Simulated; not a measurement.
# AlBSb2: a trial structure relaxed, part 2 of 3

The task: take a trial cell of AlBSb2 to zero force and stress.

DFT PBE, scalar-relativistic, plane waves, PAW. Earlier steps stand in the parts before.

## Step 3: Rough relaxation on the coarse mesh

The input, input.yaml:

```yaml
crystal:
  lattice:
    - [1.94719907, 1.12421591, 6.35952554]
    - [-1.94719907, 1.12421591, 6.35952554]
    - [0.0, -2.24843182, 6.35952554]
  atoms:
    - { symbol: Al, position: [0.875, 0.875, 0.875] }
    - { symbol: B, position: [0.375, 0.375, 0.375] }
    - { symbol: Sb, position: [0.0, 0.0, 0.0] }
    - { symbol: Sb, position: [0.5, 0.5, 0.5] }
basis:
  ecutwfc: 420
kpoints:
  mp_grid: { grid: [6, 6, 6] }
hamiltonian:
  xc: pbe
scf:
  occupations: { method: gaussian, width: 0.1 }
  lower_state_search: "off"
output:
  forces: true
  stress: true
  eigenvalues: true
relax:
  adjacent_minimum: "off"
  f_tol: 0.04
  max_steps: 70
  cell: { stress_tol: 0.4 }
```

Started as:

```
$ dft run input.yaml --threads 1 --pin off --max-ram 2560MiB --backend cpu --events-out ev --progress --plain --runs-dir out
```

The log of the run:

```text
Warning: RAYON_NUM_THREADS=1 ignored (pool sized by the plan → 1); use --threads N
basis.fft_grid_basis auto: the FFT boxes are laid along the combinations [[1, 0, -1], [0, 1, -1], [0, 0, 1]] of the cell's own vectors, 3.894, 3.894 and 6.745 Å long. The dense box has 27×27×48 points. Along the cell's own vectors, as sized, it would have 48×48×48, 3.16 times as many. Of the 6 symmetry operations that the crystal satisfies within crystal.symmetry.tolerance (time reversal apart; of a slab, those that keep its plane) the dense box along the cell's own vectors carries 6, and the one as laid loses 4 of those. basis.fft_grid_basis: typed keeps the cell's own vectors: state it where this run's energies or levels are differenced outside the engine with another run's, or held beside a run that keeps those vectors.
Engine: dft, x86_64-unknown-linux-gnu
Pseudopotentials: kind: paw
Pseudopotential: Al, paw, valence charge 3, recommended cutoff 420 eV (normal), Al.paw
Pseudopotential: B, paw, valence charge 3, recommended cutoff 420 eV (normal), B.paw
Pseudopotential: Sb, paw, valence charge 15, recommended cutoff 420 eV (normal), Sb.paw
Functional definition: PBE
  parameter kappa = 0.804
  parameter beta = 0.06672455060314922
  exchange = pbe_x(kappa = kappa, mu = beta*pi^2/3)
  correlation = pbe_c(beta = beta)
Crystal: 4 atoms, lattice volume = 83.529 Å³
Basis set: ecut = 420 eV, 1665 PW (Γ), FFT grids on a1−a3, a2−a3, a3, exchange–correlation on 54×54×96 points (8 copies of the dense FFT grid, shifted against one another)
Bands: 22, of which v1, the nominal top of the filled ones, is band 18 counted from 1 (17 counted from 0)
Symmetry: 6 space group operations
Space group: R3m (ITA 160), of the structure as read, at distance tolerance 4.4e-5 Å
k-points: 32 of 216 (time reversal used)
Non-local potential: Al, projectors of the file, l = 0: 2, l = 1: 2, l = 2: 1
Non-local potential: B, projectors of the file, l = 0: 2, l = 1: 2, l = 2: 1
Non-local potential: Sb, projectors of the file, l = 0: 2, l = 1: 2, l = 2: 2, l = 3: 2
PAW form: soft (Blöchl's): semilocal exchange-correlation on the pseudo side does not see the compensation charge
PAW one-centre angular grid: Al, 110 points (default); XC on 64 Gauss nodes
PAW one-centre angular grid: B, 110 points (default); XC on 64 Gauss nodes
PAW one-centre angular grid: Sb, 590 points (default); XC on 64 Gauss nodes
Initial density: superposition of atomic densities (neutral atoms: chi_scale 0, normalization atom), corrected by the library's trained network
Initial wavefunctions: pseudopotential atomic-orbital guess
Functional: x = pbe(κ = 0.804, μ = 0.2195149727645171), c = pbe(β = 0.06672455060314922)
SCF iter   1: F=—  HF=-13660.005932 eV  |F-HF|=—  |Δ(HF+E_count)|=         —  Δρ=1.73e-3  dr2=6.89e-3  ethr=1.77e-3  ⟨swp⟩=6.4  Hψ=3621  notcnv=0
preconditioner: auto → Resta (q_TF=auto, 2.371 Å⁻¹)  ε∞=4.8  [insulator: Δε(μ)=0.272 eV  Ē_g=8.319 eV  σ=0.100 eV  W_gap=0.94  n_scr=22 (ndim 8)  ℏωp=16.3 eV  f_vac=0.005  D(μ)=0.04/eV (n_scr^D=0)  ε∞_Penn≈4.8]
SCF iter   2: F=—  HF=-13660.003531 eV  |F-HF|=—  |Δ(HF+E_count)|=   2.40e-3  Δρ=1.04e-3  dr2=2.33e-3  ethr=1.91e-5  ⟨swp⟩=2.0  Hψ=1536  notcnv=0
SCF iter   3: F=—  HF=-13660.003289 eV  |F-HF|=—  |Δ(HF+E_count)|=   2.42e-4  Δρ=4.61e-4  dr2=3.28e-4  ethr=6.49e-6  ⟨swp⟩=3.0  Hψ=1288  notcnv=0
SCF iter   4: F=—  HF=-13660.003275 eV  |F-HF|=—  |Δ(HF+E_count)|=   1.46e-5  Δρ=2.43e-4  dr2=6.11e-5  ethr=9.10e-7  ⟨swp⟩=2.0  Hψ=890  notcnv=0
SCF iter   5: F=—  HF=-13660.003328 eV  |F-HF|=—  |Δ(HF+E_count)|=   5.32e-5  Δρ=5.46e-5  dr2=4.34e-6  ethr=1.70e-7  ⟨swp⟩=2.0  Hψ=1280  notcnv=0
SCF iter   6: F=—  HF=-13660.003330 eV  |F-HF|=—  |Δ(HF+E_count)|=   1.98e-6  Δρ=3.51e-5  dr2=1.02e-6  ethr=1.21e-8  ⟨swp⟩=2.0  Hψ=931  notcnv=0
SCF iter   7: F=—  HF=-13660.003330 eV  |F-HF|=—  |Δ(HF+E_count)|=   8.14e-8  Δρ=1.32e-5  dr2=1.23e-7  ethr=2.84e-9  ⟨swp⟩=2.0  Hψ=1277  notcnv=0
SCF iter   8: F=-13660.003330 eV  HF=-13660.003330 eV  |F-HF|=5.89e-10  |Δ(HF+E_count)|=   1.60e-8  Δρ=1.58e-6  dr2=2.76e-9  ethr=2.78e-10  ⟨swp⟩=5.4  Hψ=2587  notcnv=0
SCF 1 converged in 8 iterations: F = -13660.003330 eV  dr2 = 2.76e-9
relax step   1: F+E_penalty+E_count = -13660.00332961 eV  Δ(F+E_penalty+E_count) = +0.000e0 eV  max|allowed force component| = 3.611e0 eV/Å  Δτ_max = 0.0000 Å  P = +15.800 GPa  Ω = 83.529 Å³  (8 SCF iters, dr2 threshold 1.00e-7 eV, accepted)
Crystal: 4 atoms, lattice volume = 90.591 Å³
Basis set: ecut = 420 eV, 1767 PW (Γ), FFT grids on a1−a3, a2−a3, a3, exchange–correlation on 54×54×96 points (8 copies of the dense FFT grid, shifted against one another)
Initial density: handed on by an earlier stage of this run
Initial wavefunctions: those handed on with the density
iter 1 solved again at ethr=3.35e-4 eV; its pass at ethr=3.10e-3 eV (dr2=1.20e-1 eV) is discarded
SCF iter   1: F=—  HF=-13661.054389 eV  |F-HF|=—  |Δ(HF+E_count)|=         —  Δρ=1.26e-2  dr2=1.22e-1  ethr=3.35e-4  ⟨swp⟩=1.0  Hψ=4879  notcnv=0
preconditioner: auto → Kerker (q_TF=auto, 2.339 Å⁻¹)  [metal: Δε(μ)=0.021 eV  Ē_g=7.978 eV  σ=0.100 eV  W_gap=0.12  n_scr=22 (ndim 8)  ℏωp=15.6 eV  f_vac=0.017  D(μ)=0.44/eV (n_scr^D=0)]
SCF iter   2: F=—  HF=-13661.034481 eV  |F-HF|=—  |Δ(HF+E_count)|=   1.99e-2  Δρ=6.95e-3  dr2=4.48e-2  ethr=3.35e-4  ⟨swp⟩=1.3  Hψ=714  notcnv=0
SCF iter   3: F=—  HF=-13661.029392 eV  |F-HF|=—  |Δ(HF+E_count)|=   5.09e-3  Δρ=1.34e-3  dr2=4.31e-3  ethr=1.24e-4  ⟨swp⟩=2.1  Hψ=862  notcnv=0
SCF iter   4: F=—  HF=-13661.029736 eV  |F-HF|=—  |Δ(HF+E_count)|=   3.45e-4  Δρ=5.39e-4  dr2=8.38e-4  ethr=1.20e-5  ⟨swp⟩=2.1  Hψ=851  notcnv=0
SCF iter   5: F=—  HF=-13661.029865 eV  |F-HF|=—  |Δ(HF+E_count)|=   1.29e-4  Δρ=1.69e-4  dr2=8.88e-5  ethr=2.33e-6  ⟨swp⟩=2.0  Hψ=931  notcnv=0
SCF iter   6: F=—  HF=-13661.029921 eV  |F-HF|=—  |Δ(HF+E_count)|=   5.61e-5  Δρ=5.81e-5  dr2=8.51e-6  ethr=2.47e-7  ⟨swp⟩=2.0  Hψ=910  notcnv=0
SCF iter   7: F=—  HF=-13661.029922 eV  |F-HF|=—  |Δ(HF+E_count)|=   1.03e-6  Δρ=2.79e-5  dr2=1.80e-6  ethr=2.36e-8  ⟨swp⟩=2.0  Hψ=962  notcnv=0
SCF iter   8: F=-13661.029923 eV  HF=-13661.029923 eV  |F-HF|=9.73e-8  |Δ(HF+E_count)|=   5.03e-7  Δρ=1.07e-5  dr2=1.36e-7  ethr=1.11e-9  ⟨swp⟩=7.0  Hψ=3455  notcnv=0
SCF 2 converged in 8 iterations: F = -13661.029923 eV  dr2 = 1.36e-7
relax step   2: F+E_penalty+E_count = -13661.02992285 eV  Δ(F+E_penalty+E_count) = -1.027e0 eV  max|allowed force component| = 3.846e-1 eV/Å  Δτ_max = 0.1923 Å  P = +5.022 GPa  Ω = 90.591 Å³  energy of the carried Pulay correction = -2.693e-3 eV  (8 SCF iters, dr2 threshold 4.00e-7 eV, accepted)
Crystal: 4 atoms, lattice volume = 95.807 Å³
Basis set: ecut = 420 eV, 1895 PW (Γ), FFT grids on a1−a3, a2−a3, a3, exchange–correlation on 54×54×96 points (8 copies of the dense FFT grid, shifted against one another)
iter 1 solved again at ethr=9.64e-5 eV; its pass at ethr=3.10e-3 eV (dr2=3.47e-2 eV) is discarded
SCF iter   1: F=—  HF=-13661.166247 eV  |F-HF|=—  |Δ(HF+E_count)|=         —  Δρ=4.55e-3  dr2=3.57e-2  ethr=9.64e-5  ⟨swp⟩=1.3  Hψ=4771  notcnv=0
preconditioner: auto → LDOS  [metal: Δε(μ)=0.071 eV  Ē_g=7.702 eV  σ=0.100 eV  W_gap=0.38  n_scr=22 (ndim 8)  ℏωp=15.2 eV  f_vac=0.013  D(μ)=0.52/eV (n_scr^D=2)  β→1.0]
SCF iter   2: F=—  HF=-13661.165369 eV  |F-HF|=—  |Δ(HF+E_count)|=   8.78e-4  Δρ=2.87e-3  dr2=3.24e-2  ethr=9.64e-5  ⟨swp⟩=2.1  Hψ=1251  notcnv=0
preconditioner: auto → Kerker (q_TF=auto, 2.318 Å⁻¹)  [metal: Δε(μ)=0.075 eV  Ē_g=7.682 eV  σ=0.100 eV  W_gap=0.38  n_scr=22 (ndim 8)  ℏωp=15.2 eV  f_vac=0.008  D(μ)=0.51/eV (n_scr^D=2)  β→0.5]
SCF iter   3: F=—  HF=-13661.157255 eV  |F-HF|=—  |Δ(HF+E_count)|=   8.11e-3  Δρ=9.44e-4  dr2=1.66e-3  ethr=9.00e-5  ⟨swp⟩=2.0  Hψ=870  notcnv=0
SCF iter   4: F=—  HF=-13661.157182 eV  |F-HF|=—  |Δ(HF+E_count)|=   7.34e-5  Δρ=2.32e-4  dr2=1.35e-4  ethr=4.61e-6  ⟨swp⟩=2.1  Hψ=881  notcnv=0
SCF iter   5: F=—  HF=-13661.157275 eV  |F-HF|=—  |Δ(HF+E_count)|=   9.36e-5  Δρ=9.62e-5  dr2=2.03e-5  ethr=3.76e-7  ⟨swp⟩=2.0  Hψ=945  notcnv=0
SCF iter   6: F=—  HF=-13661.157287 eV  |F-HF|=—  |Δ(HF+E_count)|=   1.13e-5  Δρ=3.77e-5  dr2=4.28e-6  ethr=5.65e-8  ⟨swp⟩=2.2  Hψ=1022  notcnv=0
SCF iter   7: F=—  HF=-13661.157287 eV  |F-HF|=—  |Δ(HF+E_count)|=   6.35e-7  Δρ=1.32e-5  dr2=4.34e-7  ethr=1.19e-8  ⟨swp⟩=2.8  Hψ=1173  notcnv=0
SCF iter   8: F=-13661.157287 eV  HF=-13661.157287 eV  |F-HF|=1.55e-8  |Δ(HF+E_count)|=   7.18e-8  Δρ=5.49e-6  dr2=8.08e-8  ethr=1.11e-9  ⟨swp⟩=6.2  Hψ=3013  notcnv=0
SCF 3 converged in 8 iterations: F = -13661.157287 eV  dr2 = 8.08e-8
relax step   3: F+E_penalty+E_count = -13661.15728737 eV  Δ(F+E_penalty+E_count) = -1.274e-1 eV  max|allowed force component| = 2.183e-1 eV/Å  Δτ_max = 0.0485 Å  P = +0.423 GPa  Ω = 95.807 Å³  energy of the carried Pulay correction = -4.546e-3 eV  (8 SCF iters, dr2 threshold 4.00e-7 eV, accepted)
Crystal: 4 atoms, lattice volume = 96.451 Å³
Basis set: ecut = 420 eV, 1889 PW (Γ), FFT grids on a1−a3, a2−a3, a3, exchange–correlation on 54×54×96 points (8 copies of the dense FFT grid, shifted against one another)
iter 1 solved again at ethr=3.05e-6 eV; its pass at ethr=3.10e-3 eV (dr2=1.10e-3 eV) is discarded
SCF iter   1: F=—  HF=-13661.161082 eV  |F-HF|=—  |Δ(HF+E_count)|=         —  Δρ=8.81e-4  dr2=1.20e-3  ethr=3.05e-6  ⟨swp⟩=1.9  Hψ=4140  notcnv=0
preconditioner: auto → Kerker (q_TF=auto, 2.315 Å⁻¹)  [metal: Δε(μ)=0.070 eV  Ē_g=7.678 eV  σ=0.100 eV  W_gap=0.38  n_scr=22 (ndim 8)  ℏωp=15.1 eV  f_vac=0.008  D(μ)=0.48/eV (n_scr^D=2)]
SCF iter   2: F=—  HF=-13661.160878 eV  |F-HF|=—  |Δ(HF+E_count)|=   2.04e-4  Δρ=4.83e-4  dr2=4.49e-4  ethr=3.05e-6  ⟨swp⟩=1.6  Hψ=724  notcnv=0
SCF iter   3: F=—  HF=-13661.160789 eV  |F-HF|=—  |Δ(HF+E_count)|=   8.84e-5  Δρ=1.35e-4  dr2=7.55e-5  ethr=1.25e-6  ⟨swp⟩=2.0  Hψ=838  notcnv=0
SCF iter   4: F=—  HF=-13661.160844 eV  |F-HF|=—  |Δ(HF+E_count)|=   5.46e-5  Δρ=4.72e-5  dr2=7.41e-6  ethr=2.10e-7  ⟨swp⟩=2.0  Hψ=903  notcnv=0
SCF iter   5: F=—  HF=-13661.160844 eV  |F-HF|=—  |Δ(HF+E_count)|=   4.19e-7  Δρ=1.67e-5  dr2=8.95e-7  ethr=2.06e-8  ⟨swp⟩=2.0  Hψ=944  notcnv=0
SCF iter   6: F=-13661.160844 eV  HF=-13661.160844 eV  |F-HF|=9.24e-9  |Δ(HF+E_count)|=   5.35e-8  Δρ=6.35e-6  dr2=8.01e-8  ethr=1.11e-9  ⟨swp⟩=6.8  Hψ=3190  notcnv=0
SCF 4 converged in 6 iterations: F = -13661.160844 eV  dr2 = 8.01e-8
relax step   4: F+E_penalty+E_count = -13661.16084433 eV  Δ(F+E_penalty+E_count) = -3.557e-3 eV  max|allowed force component| = 9.715e-2 eV/Å  Δτ_max = 0.0139 Å  P = +0.122 GPa  Ω = 96.451 Å³  energy of the carried Pulay correction = -4.768e-3 eV  (6 SCF iters, dr2 threshold 4.00e-7 eV, accepted)
Crystal: 4 atoms, lattice volume = 96.520 Å³
iter 1 solved again at ethr=2.14e-7 eV; its pass at ethr=3.10e-3 eV (dr2=7.70e-5 eV) is discarded
SCF iter   1: F=—  HF=-13661.161435 eV  |F-HF|=—  |Δ(HF+E_count)|=         —  Δρ=3.21e-4  dr2=8.23e-5  ethr=2.14e-7  ⟨swp⟩=2.9  Hψ=4114  notcnv=0
preconditioner: auto → Kerker (q_TF=auto, 2.315 Å⁻¹)  [metal: Δε(μ)=0.058 eV  Ē_g=7.673 eV  σ=0.100 eV  W_gap=0.32  n_scr=22 (ndim 8)  ℏωp=15.1 eV  f_vac=0.008  D(μ)=0.49/eV (n_scr^D=2)]
SCF iter   2: F=—  HF=-13661.161489 eV  |F-HF|=—  |Δ(HF+E_count)|=   5.34e-5  Δρ=1.70e-4  dr2=2.73e-5  ethr=2.14e-7  ⟨swp⟩=1.3  Hψ=714  notcnv=0
SCF iter   3: F=—  HF=-13661.161484 eV  |F-HF|=—  |Δ(HF+E_count)|=   4.64e-6  Δρ=4.23e-5  dr2=4.02e-6  ethr=7.57e-8  ⟨swp⟩=1.6  Hψ=760  notcnv=0
SCF iter   4: F=—  HF=-13661.161484 eV  |F-HF|=—  |Δ(HF+E_count)|=   3.30e-7  Δρ=1.50e-5  dr2=7.68e-7  ethr=1.12e-8  ⟨swp⟩=2.5  Hψ=901  notcnv=0
SCF iter   5: F=-13661.161484 eV  HF=-13661.161484 eV  |F-HF|=4.97e-8  |Δ(HF+E_count)|=   4.04e-8  Δρ=5.39e-6  dr2=1.08e-7  ethr=1.11e-9  ⟨swp⟩=5.4  Hψ=2782  notcnv=0
SCF 5 converged in 5 iterations: F = -13661.161484 eV  dr2 = 1.08e-7
relax step   5: F+E_penalty+E_count = -13661.16148384 eV  Δ(F+E_penalty+E_count) = -6.395e-4 eV  max|allowed force component| = 2.038e-2 eV/Å  Δτ_max = 0.0053 Å  P = +0.047 GPa  Ω = 96.520 Å³  energy of the carried Pulay correction = -4.791e-3 eV  (5 SCF iters, dr2 threshold 4.00e-7 eV, accepted)
Basis set: ecut = 420 eV, 1889 PW (Γ), FFT grids on a1−a3, a2−a3, a3, exchange–correlation on 60×60×96 points (8 copies of the dense FFT grid, shifted against one another)
Initial wavefunctions: pseudopotential atomic-orbital guess (no wavefunctions were taken with the density)
iter 1 solved again at ethr=4.82e-7 eV; its pass at ethr=3.10e-3 eV (dr2=1.74e-4 eV) is discarded
SCF iter   1: F=—  HF=-13661.168432 eV  |F-HF|=—  |Δ(HF+E_count)|=         —  Δρ=1.67e-4  dr2=3.91e-6  ethr=4.82e-7  ⟨swp⟩=3.0  Hψ=5259  notcnv=0
preconditioner: auto → Kerker (q_TF=auto, 2.315 Å⁻¹)  [metal: Δε(μ)=0.058 eV  Ē_g=7.672 eV  σ=0.100 eV  W_gap=0.32  n_scr=22 (ndim 8)  ℏωp=15.1 eV  f_vac=0.008  D(μ)=0.49/eV (n_scr^D=2)]
SCF iter   2: F=—  HF=-13661.168494 eV  |F-HF|=—  |Δ(HF+E_count)|=   6.17e-5  Δρ=8.98e-5  dr2=9.76e-7  ethr=1.09e-8  ⟨swp⟩=2.0  Hψ=962  notcnv=0
SCF iter   3: F=—  HF=-13661.168509 eV  |F-HF|=—  |Δ(HF+E_count)|=   1.52e-5  Δρ=1.29e-5  dr2=6.46e-8  ethr=2.71e-9  ⟨swp⟩=2.0  Hψ=965  notcnv=0
SCF iter   4: F=—  HF=-13661.168509 eV  |F-HF|=—  |Δ(HF+E_count)|=   2.34e-7  Δρ=1.57e-6  dr2=9.53e-9  ethr=1.79e-10  ⟨swp⟩=2.0  Hψ=962  notcnv=0
SCF iter   5: F=—  HF=-13661.168509 eV  |F-HF|=—  |Δ(HF+E_count)|=  5.02e-10  Δρ=8.12e-7  dr2=3.03e-9  ethr=7.11e-12  ⟨swp⟩=5.2  Hψ=2526  notcnv=0
SCF iter   6: F=-13661.168509 eV  HF=-13661.168509 eV  |F-HF|=3.64e-12  |Δ(HF+E_count)|=  2.69e-10  Δρ=2.45e-7  dr2=1.41e-10  ethr=7.11e-12  ⟨swp⟩=4.2  Hψ=2258  notcnv=0
SCF 6 converged in 6 iterations: F = -13661.168509 eV  dr2 = 1.41e-10
relax step   6: F+E_penalty+E_count = -13661.16850916 eV  Δ(F+E_penalty+E_count) = -7.025e-3 eV  max|allowed force component| = 1.968e-2 eV/Å  Δτ_max = 0.0000 Å  P = +0.109 GPa  Ω = 96.520 Å³  stress off target by 2.40e-1 GPa  SCF on the basis re-selected at this cell (its energy is not comparable with the rows above)  (6 SCF iters)
basis re-selected at this cell: Δ(F+E_penalty+E_count) = -7.025e-3 eV, ΔP = +0.062 GPa vs the last step (what re-selecting the basis moved, of the pressure what is left beyond the Pulay correction that the steps carried, after the strain that the cell walked since its last selection, with what the two solves' SCF thresholds leave and, on support functions, any second-order correction that the steps lacked; it is no measure of the basis error at this ecutwfc). The dense FFT grid was sized anew with the basis: this SCF ran on 30×30×48 points, the steps before it on 27×27×48, so part of this shift can come from that change (see relax.cell in the input reference). This SCF's stress stands 2.40e-1 GPa from its target on what of the cell is left free (relax.cell.stress_tol is 4.00e-1 GPa) and its largest allowed force component is 1.97e-2 eV/Å (relax.f_tol is 4.00e-2 eV/Å): within both
SCF converged after 6 iterations
Free energy (F): -13661.168509 eV
Harris-Foulkes:  -13661.168509 eV  (|F-HF|=3.64e-12)
Internal energy: -13661.166043 eV  (E = F + TS)
E sigma→0 (E₀):  -13661.167276 eV
Entropy (-TS):   -0.002466 eV (-0.616 meV/atom)
Fermi energy:    8.030413 eV
--- Per-component energies (eV) ---
  E_band       = -378.508356
  E_kinetic    = 480.209941
  E_local      = -3700.267411  (includes V_loc(G=0)·N_el)
  E_nonlocal   = 750.666513
  E_hartree    = 1675.047137
  E_xc         = -346.024754
  E_vxc        = -256.204596  (∫ρ·V_xc dr)
  E_paw        = -9701.040959  (= ΣΔE_a)
  E_vpaw       = -1003.007155  (= ΣTr[D̂ρ^β])
  E_aug_tail   = -0.000008  (compensation charges beyond the density's cutoff)
  E_ewald      = -2819.756502
  E_smearing   = -0.002466  (= −TS)
  E_closure    = 0.000000  (closes the sum)
  Σ components = -13661.168509   (vs F -13661.168509, Δ=0.00e0)
--- Forces (eV/Å), atoms counted from 1 ---
  atom   1  Al     0.00000000    -0.00000000    -0.00728841
  atom   2  B      0.00000000    -0.00000000    -0.01925184
  atom   3  Sb    -0.00000000    -0.00000000     0.01967596
  atom   4  Sb    -0.00000000     0.00000000     0.00686645
  max |Σ_I F_I| component: 2.16e-6 eV/Å
--- Stress (GPa, compression-positive) ---
        0.043947       0.000000       0.000000
        0.000000       0.043947      -0.000000
        0.000000      -0.000000       0.240162
  P = ⅓ Tr σ = 0.1094 GPa (1.094 kbar)
--- Band table (eV; the first three rows and the last of 32) ---
  k-point 0: bands = ["-21.3946", "-21.3946", "-21.3940", "-21.3774", "-21.3774", "-20.7414", "-20.7246", "-20.7246", "-20.6953", "-20.6953", "-4.2489", "-2.2818", "1.0774", "6.2121", "6.2121", "7.4282", "7.7786", "8.1028", "8.1028", "9.7682", "10.3171", "10.3171"]
  k-point 1: bands = ["-21.3953", "-21.3921", "-21.3919", "-21.3782", "-21.3774", "-20.7400", "-20.7255", "-20.7241", "-20.6955", "-20.6933", "-3.9646", "-2.0720", "1.2624", "4.5154", "5.8071", "6.0651", "6.9198", "7.4208", "9.0263", "9.9081", "10.5879", "11.1208"]
  k-point 2: bands = ["-21.3966", "-21.3880", "-21.3874", "-21.3797", "-21.3770", "-20.7376", "-20.7270", "-20.7233", "-20.6957", "-20.6891", "-3.1640", "-1.6492", "1.2949", "3.2699", "3.7797", "5.2012", "5.6638", "6.5994", "9.0070", "10.0327", "10.8346", "11.7851"]
  k-point 31: bands = ["-21.3946", "-21.3946", "-21.3940", "-21.3773", "-21.3773", "-20.7414", "-20.7247", "-20.7247", "-20.6952", "-20.6952", "-3.9246", "-3.0464", "3.1012", "4.1368", "6.3049", "6.3049", "7.7511", "7.7511", "8.0821", "10.3762", "10.8334", "10.8334"]
--- Relaxed structure (5 steps of the walk, 5 accepted, 1 SCFs on fresh bases) ---
  F+E_penalty+E_count = -13661.16850916 eV   max|allowed force component| = 1.968e-2 eV/Å   (the final SCF, on the basis selected at the relaxed cell)
  cell:  # Å, volume = 96.5202 Å³
    - [2.0260931099010877, 1.1697654024046389, 6.787481561526086]
    - [-2.0260931099010877, 1.1697654024046389, 6.787481561526086]
    - [1.1000727921906749e-16, -2.3395308048092778, 6.787481561526086]
  atoms:
    - { symbol: Al, position: [0.8764435353416048, 0.8764435353416046, 0.8764435353416047] }
    - { symbol: B, position: [0.3761546858386168, 0.37615468583861666, 0.3761546858386167] }
    - { symbol: Sb, position: [0.008525521887194805, 0.008525521887194788, 0.008525521887194796] }
    - { symbol: Sb, position: [0.48887625693258346, 0.48887625693258335, 0.4888762569325834] }
```

Run time: 65 s. Hardware: 1 thread of AMD EPYC 7R43 (Zen 3), shared host; peak memory 0.41 GiB.

Step by step:

| step | E - E(step 1) (eV/cell) | largest force component (eV/Å) | pressure (GPa) | volume (Å³) |
| --- | --- | --- | --- | --- |
| 1 | 0.0000 | 3.6106 | 15.80 | 83.53 |
| 2 | -1.0266 | 0.3846 | 5.02 | 90.59 |
| 3 | -1.1540 | 0.2183 | 0.42 | 95.81 |
| 4 | -1.1575 | 0.0972 | 0.12 | 96.45 |
| 5 | -1.1582 | 0.0204 | 0.05 | 96.52 |
| 6 | -1.1652 | 0.0197 | 0.11 | 96.52 |

Step 1 is the start. Step 6 repeats the geometry before it on a plane-wave basis chosen anew for that cell, so its energy need not be comparable with the rows above.

Lengths and angles in the start's conventional setting:

|  | before | after | change |
| --- | --- | --- | --- |
| a (Å) | 3.894 | 4.052 | +4.1 % |
| b (Å) | 3.894 | 4.052 | +4.1 % |
| c (Å) | 19.079 | 20.362 | +6.7 % |
| volume (Å³/atom) | 20.88 | 24.13 | +15.6 % |
| shortest distance (Å) | 2.385 | 2.295 | -3.8 % |
| space group (0.01 Å) | R3m | R3m | same |

The run keeps the 6 symmetry operations of the start, so it could not have lowered the symmetry.

(Part 2 of 3 ends here.)
